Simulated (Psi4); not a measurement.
**C2H3I (vinyl iodide) at SVWN5/def2-SVP (core potential)**

What is the energy change on altering one bond length of C2H3I (vinyl iodide) at SVWN5/def2-SVP (core potential)? 

The calculation is run with Psi4 1.11.

## (1) Starting point

C2H3I has 6 atoms, charge 0, and is taken as a singlet. As SMILES, `C=CI`. The shape is that of a PBE0-D4/def2-TZVP optimisation.

Bond lengths: C1–C2 1.320 Å, C2–I3 2.078 Å, C1–H4 1.083 Å, C1–H5 1.086 Å, C2–H6 1.082 Å. Angles: C1–C2–I3 123.7°, C1–C2–H6 123.5°, I3–C2–H6 112.8°, C2–C1–H4 122.8°, C2–C1–H5 119.6°, H4–C1–H5 117.7°.

## (2) A single-point energy at SVWN5/def2-SVP (core potential)

File calc.in:

```
memory 1.6 GB

molecule geom {
  0 1
  C     -0.622970     0.068690    -0.457440
  C      0.372870     0.151340     0.404440
  I      1.844550    -1.301740     0.608640
  H     -0.748780    -0.771200    -1.129510
  H     -1.355590     0.868170    -0.507340
  H      0.509920     0.984730     1.081200
  symmetry c1
}

set globals {
  basis                def2-SVP
  puream               true
  e_convergence        1e-09
  d_convergence        1e-08
  scf_type             pk
  dft_radial_points    99
  dft_spherical_points 590
}

e_tot, wfn = energy("scf", dft_functional={"name": "SVWN5", "x_functionals": {"LDA_X": {}}, "c_functionals": {"LDA_C_VWN": {}}}, return_wfn=True)
oeprop(wfn, "LOWDIN_CHARGES", "MULLIKEN_CHARGES", "MAYER_INDICES", title="SCF")
```

On the command line:

```
$ psi4 -n 1 calc.in calc.out
```

calc.out:

```text
Psi4 1.11 release

   => Loading Basis Set <=

    Name: DEF2-SVP
    Role: ORBITAL
    Keyword: BASIS

    !!!  WARNING: ECP capability is in beta. Please check occupations closely.  !!!

         ---------------------------------------------------------
                                   SCF
                              RKS Reference
                        1 Threads,   1525 MiB Core
         ---------------------------------------------------------

  ==> Geometry <==

    Molecular point group: c1
    Full point group: C1

    Geometry (in Angstrom), charge = 0, multiplicity = 1:

       Center              X                  Y                   Z               Mass
    ------------   -----------------  -----------------  -----------------  -----------------
         C           -2.113755276474     1.117661977241    -0.951457761438    12.000000000000
         C           -1.117915276474     1.200311977241    -0.089577761438    12.000000000000
         I            0.353764723526    -0.252768022759     0.114622238562   126.904471900000
         H           -2.239565276474     0.277771977241    -1.623527761438     1.007825032230
         H           -2.846375276474     1.917141977241    -1.001357761438     1.007825032230
         H           -0.980865276474     2.033701977241     0.587182238562     1.007825032230

[... 85 lines left out ...]
    Weights Tolerance      =       1.00E-15
[... 50 lines left out ...]
   @RKS iter   1:  -374.13292284448909   -2.56785e+00   1.07856e-02 DIIS/ADIIS
[... 2 lines left out ...]
   @RKS iter   4:  -374.47344050698263   -3.37610e-02   9.86490e-04 DIIS/ADIIS
[... 2 lines left out ...]
   @RKS iter   7:  -374.47600273591416   -7.78683e-06   1.38364e-05 DIIS
[... 2 lines left out ...]
   @RKS iter  10:  -374.47600331188954   -4.55145e-10   8.75569e-08 DIIS
[... 2 lines left out ...]
  Energy and wave function converged.
[... 38 lines left out ...]
    Nuclear Repulsion Energy =            105.3128407746922051
[... 2 lines left out ...]
    DFT Exchange-Correlation Energy =     -32.9530057442023434
[... 2 lines left out ...]
    Total Energy =                       -374.4760033119177365
[... 16 lines left out ...]
 Dipole Z            :         10.1615131          -10.2392173           -0.0777042
[... 19 lines left out ...]
   Total alpha = 20.00000, Total beta = 20.00000, Total charge =  0.00000

  Lowdin Charges: (a.u.)
   Center  Symbol    Alpha    Beta     Spin     Total
       1     C     3.04373  3.04373  0.00000 -0.08745
       2     C     3.09313  3.09313  0.00000 -0.18627
       3     I    12.43246 12.43246  0.00000  0.13508
       4     H     0.47795  0.47795  0.00000  0.04411
       5     H     0.47451  0.47451  0.00000  0.05098
       6     H     0.47822  0.47822  0.00000  0.04356

  Total alpha = 20.00000, Total beta = 20.00000, Total charge =  0.00000

  Mayer Bond Indices:

  Irrep: 1 Size: 6 x 6

                 1                   2                   3                   4                   5

    1     0.00000000000000     2.00515398891694     0.05699818132104     0.95097517617034     0.93609468010704
    2     2.00515398891694     0.00000000000000     1.05755242403012     0.00881334671655     0.01874088724492
    3     0.05699818132104     1.05755242403012     0.00000000000000     0.01740640866525     0.03206867817347
    4     0.95097517617034     0.00881334671655     0.01740640866525     0.00000000000000    -0.01277587274149
    5     0.93609468010704     0.01874088724492     0.03206867817347    -0.01277587274149     0.00000000000000
    6     0.00809685936791     0.93388092544615     0.00263001031261     0.02077156086739     0.00015269292436

                 6

    1     0.00809685936791
    2     0.93388092544615
    3     0.00263001031261
    4     0.02077156086739
    5     0.00015269292436
    6     0.00000000000000

  Atomic Valences:

 #  #
 Irrep: 1
      1:    3.957318885883270
      2:    4.024141572354684
      3:    1.166655702502496
      4:    0.985190619678035
      5:    0.974281065708300
      6:    0.965532048918419

    Psi4 run time: 0:00:07.37
```

It took 9 s on 1 thread of Intel Xeon Platinum 8259CL at 2.50GHz (Skylake/Cascade Lake), shared host; peak memory 0.41 GiB.

## (3) The distorted shape: energy and forces at SVWN5/def2-SVP (core potential)

File job.py:

```python
import psi4

psi4.set_memory(1600000000)
psi4.set_num_threads(1)
psi4.set_output_file('psi4.out', False)

molecule = psi4.geometry("""
C
C 1 1.319608
I 2 3.7408 1 123.69584
H 1 1.083015 2 122.78865 3 -0.001
H 1 1.085537 4 117.66011 2 -179.99806
H 2 1.082278 1 123.51821 4 -179.99962
units angstrom
symmetry c1
""")

psi4.set_options({
    'basis': 'def2-SVP',
    'puream': True,
    'e_convergence': 1e-09,
    'd_convergence': 1e-08,
    'scf_type': 'pk',
    'dft_radial_points': 99,
    'dft_spherical_points': 590,
})

energy_value, wavefunction = psi4.gradient('scf', dft_functional={"name": "SVWN5", "x_functionals": {"LDA_X": {}}, "c_functionals": {"LDA_C_VWN": {}}}, molecule=molecule, return_wfn=True)
psi4.oeprop(wavefunction, 'MAYER_INDICES', 'DIPOLE', 'WIBERG_LOWDIN_INDICES', title='SCF')
print('gradient / Eh bohr^-1')
print(energy_value.np.round(6))
print(f'energy = {wavefunction.energy():.10f} Eh')
```

On the command line:

```
$ python job.py
```

psi4.out (excerpt; [...] marks lines left out):

```text
[...]
    !!!  WARNING: ECP capability is in beta. Please check occupations closely.  !!!
[...]
   @RKS iter   4:  -373.74679124463836    1.41854e-01   9.23850e-03 ADIIS/DIIS
[...]
   @RKS iter  34:  -374.34821649352989   -7.24708e-09   4.37507e-08 DIIS
[...]
```

Standard output:

```text
gradient / Eh bohr^-1
[[ 0.0000e+00  2.6930e-02 -3.9008e-02]
 [ 0.0000e+00 -4.9100e-04  3.4656e-02]
 [-0.0000e+00 -1.9781e-02  1.3278e-02]
 [-1.0000e-06  1.3106e-02  1.2305e-02]
 [ 0.0000e+00 -1.7126e-02  7.3820e-03]
 [ 0.0000e+00 -2.6390e-03 -2.8615e-02]]
energy = -374.3482164936 Eh
```

Wall time 18 s (1 thread of Intel Xeon Platinum 8259CL at 2.50GHz (Skylake/Cascade Lake), shared host); peak memory 0.4 GiB.

## (4) Outcome

Level: SVWN5/def2-SVP (core potential).

```
                                                         quantity          value
                                        first shape: total energy  -374.47600 Eh
                                       first shape: dipole moment         1.13 D
                                         first shape: HOMO energy       -6.05 eV
                                         first shape: LUMO energy       -1.52 eV
                                       first shape: HOMO–LUMO gap        4.53 eV
                                    distorted shape: total energy  -374.34822 Eh
                                   distorted shape: dipole moment         4.65 D
                                     distorted shape: HOMO energy       -5.87 eV
                                     distorted shape: LUMO energy       -5.85 eV
                                   distorted shape: HOMO–LUMO gap        0.01 eV
                        distorted shape: largest force on an atom     2.437 eV/Å
energy change with the C2–I3 bond stretched from 2.078 to 3.741 Å       3.477 eV
```

One bond (distorted shape) is far stretched, which a spin-restricted single reference describes badly; a broken-symmetry solution may lie lower. With the C2–I3 bond stretched from 2.078 to 3.741 Å the energy rises by 3.48 eV (80 kcal/mol). The first shape isn't relaxed at this level, so the change isn't measured from a minimum. A restricted reference can't describe the breaking bond well at this length. Mulliken charges (first shape) run from -0.22 on C2 to +0.10 on H6; they depend strongly on the basis.
